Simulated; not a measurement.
**CTeS (Carbon sulfide Telluride): levels of theory compared**

Aim: a comparison of 6 runs (SVWN5/STO-3G, UPBE/STO-3G, UPBE0/STO-3G, r2SCAN/STO-3G, UMP2/STO-3G, UCCSD(T)/STO-3G) of CTeS (Carbon sulfide Telluride). 

Program for the calculation: unnamed code.

75 further runs of the same task are left out: 22 that didn't finish, 53 set aside as unsound or not needed.

## (1) Starting point

CTeS has 3 atoms, charge 0, and is taken as a singlet. SMILES: `S=C=[Te]`. The C2–S1 distance was set to 1.940 Å, away from the relaxed value.

Bond lengths: S1–C2 1.940 Å, C2–Te3 1.904 Å. Angles: S1–C2–Te3 179.9°.

## (2) The energy at SVWN5/STO-3G (run 1)

The input, job.yaml:

```yaml
crystal:
  periodic: [false, false, false]
  atoms:
    - {symbol: S, position_ang: [1.605536, 0.840311, 0.974034]}
    - {symbol: C, position_ang: [0.092070, 0.046960, 0.055760]}
    - {symbol: Te, position_ang: [-1.394930, -0.728610, -0.846150]}
basis:
  gaussian:
    orbitals: STO-3G
hamiltonian:
  xc: {name: SVWN5}
accuracy: high
```

On the command line:

```console
$ dft run job.yaml --threads 1 --pin off --max-ram 2610MiB --events-out events.jsonl --progress --plain --runs-dir runs
```

The program printed:

```text
Warning: RAYON_NUM_THREADS=1 ignored (pool sized by the plan → 1); use --threads N
Functional definition: SVWN5
  name "SVWN5"
  exchange = slater_x
  correlation = vwn5_c
590 factors; integrals over basis functions are off by at most 5.6e-9 eV
mean field evaluation 1: about -189740.1570 eV, gradient 1.2e1 eV
mean field evaluation 2: about -189723.7087 eV, gradient 6.9e1 eV
mean field evaluation 4: about -189740.6148 eV, gradient 5.3e0 eV
mean field evaluation 8: about -189740.6943 eV, gradient 1.9e-1 eV
mean field evaluation 16: about -189740.6946 eV, gradient 1.7e-6 eV
mean field -189740.69461795 eV, -6972.8419163475 hartree, gradient 7.9e-8 eV, S^2 0.000000; 0 other end points of the search recorded, 0 dependent functions left out
reference -189740.69461958 eV, -6972.8419164076 hartree; 37, 37 occupied and 4, 4 virtual orbitals, 590 factors
Total energy: -189740.69461958 eV, -6972.8419164076 hartree
```

It took 1.2 s on 1 thread of Arm Neoverse V1, shared host; peak memory 0.1 GiB.

## (3) The energy at UPBE/STO-3G (run 2)

job.yaml, as its differences from that of step 2:

```diff
@@ -7,6 +7,5 @@
 basis:
-  gaussian:
-    orbitals: STO-3G
-hamiltonian:
-  xc: {name: SVWN5}
+  gaussian: {orbitals: STO-3G}
+magnetization: {spin_polarized: true}
 accuracy: high
+hamiltonian: {xc: pbe}
```

On the command line:

```console
$ dft run job.yaml --threads 1 --pin off --max-ram 2610MiB --events-out events.jsonl --progress --plain --runs-dir runs
```

The program printed:

```text
Warning: RAYON_NUM_THREADS=1 ignored (pool sized by the plan → 1); use --threads N
Functional definition: PBE
  name "PBE"
  parameter kappa = 0.804
  parameter beta = 0.06672455060314922
  exchange = pbe_x(kappa = kappa, mu = beta*pi^2/3)
  correlation = pbe_c(beta = beta)
590 factors; integrals over basis functions are off by at most 5.6e-9 eV
mean field evaluation 1: about -189927.7266 eV, gradient 8.7e0 eV
mean field evaluation 2: about -189914.7238 eV, gradient 4.4e1 eV
mean field evaluation 4: about -189928.1395 eV, gradient 4.0e0 eV
mean field evaluation 8: about -189928.2398 eV, gradient 1.5e-1 eV
mean field evaluation 16: about -189928.2400 eV, gradient 3.3e-6 eV
mean field -189928.24000680 eV, -6979.7340822651 hartree, gradient 1.3e-8 eV, S^2 0.000000; 1 other end points of the search recorded, 0 dependent functions left out
reference -189928.24000850 eV, -6979.7340823273 hartree; 37, 37 occupied and 4, 4 virtual orbitals, 590 factors
Total energy: -189928.24000850 eV, -6979.7340823273 hartree
```

Run time: 3.3 s. Hardware: 1 thread of Arm Neoverse V1, shared host; peak memory 0.14 GiB.

Runs 3 to 5 aren't shown in full; the table further down has their settings and results.

## (4) The energy at UCCSD(T)/STO-3G (run 6)

The input, in.yaml:

```yaml
crystal:
  periodic: [false, false, false]
  atoms:
    - {symbol: S, position_ang: [1.605536, 0.840311, 0.974034]}
    - {symbol: C, position_ang: [0.092070, 0.046960, 0.055760]}
    - {symbol: Te, position_ang: [-1.394930, -0.728610, -0.846150]}
basis:
  gaussian:
    orbitals: STO-3G
magnetization:
  spin_polarized: true
  initial_magnetization: 0
correlation:
  method: ccsd_t
  frozen_orbitals: {C: 1, S: 5, Te: 18}
accuracy: high
scf:
  omitted_lower_state_checks: [cluster_reference, increment]
```

On the command line:

```console
$ dft run in.yaml --threads 1 --pin off --max-ram 2610MiB --events-out events.jsonl --progress --plain --runs-dir runs
```

The program printed:

```text
Warning: RAYON_NUM_THREADS=1 ignored (pool sized by the plan → 1); use --threads N
[... 23 lines left out ...]
24 core orbitals not correlated: weight in the atoms' cores, before any rotation towards them, 1.000 or more for the frozen orbitals, at most 0.000 for the correlated occupied ones
[... 44 lines left out ...]
Total energy: -189874.42244586 eV, -6977.7563233792 hartree
Checks for a lower state left out: cluster_reference, increment
```

Wall time 18 s (1 thread of Arm Neoverse V1, shared host); peak memory 0.19 GiB.

## (5) The series

| run | level | frozen core orbitals | energy (Eh) | wall time |
| --- | --- | --- | --- | --- |
| 1 | SVWN5/STO-3G | – | -6972.841916 | 1.2 s |
| 2 | UPBE/STO-3G | – | -6979.734082 | 3.3 s |
| 3 | UPBE0/STO-3G | – | -6980.108445 | 4.2 s |
| 4 | r2SCAN/STO-3G | – | -6980.731662 | 6 s |
| 5 | UMP2/STO-3G | 24 | -6977.665255 | 18 s |
| 6 | UCCSD(T)/STO-3G | 24 | -6977.756323 | 18 s |

## (6) What came out

| quantity | value |
| --- | --- |
| run 6: total energy | -6977.75632 Eh |
| run 6: correlation energy (24 core orbitals frozen) | -153.5 mEh |
| run 6: (T) correction | -10.29 mEh |
| run 6: ⟨S²⟩ of the reference determinant | 1.576 |
| run 6: T1 diagnostic | 0.119 |

**Reading.** Totals of different functionals can't be ranked against each other. In runs 1, 2, 3, 4, 5, 6 the basis is minimal, so the values are rough. In runs 1, 2, 3, 4, 5, 6 relativity is left out where basis or elements ask for it. Spin contamination of the reference: run 5 ⟨S²⟩ = 1.58, run 6 ⟨S²⟩ = 1.58. Where it is this large, the reference is a mixture of spin states, and values that rest on it are in doubt. All runs together took 51 s, the longest 18 s.
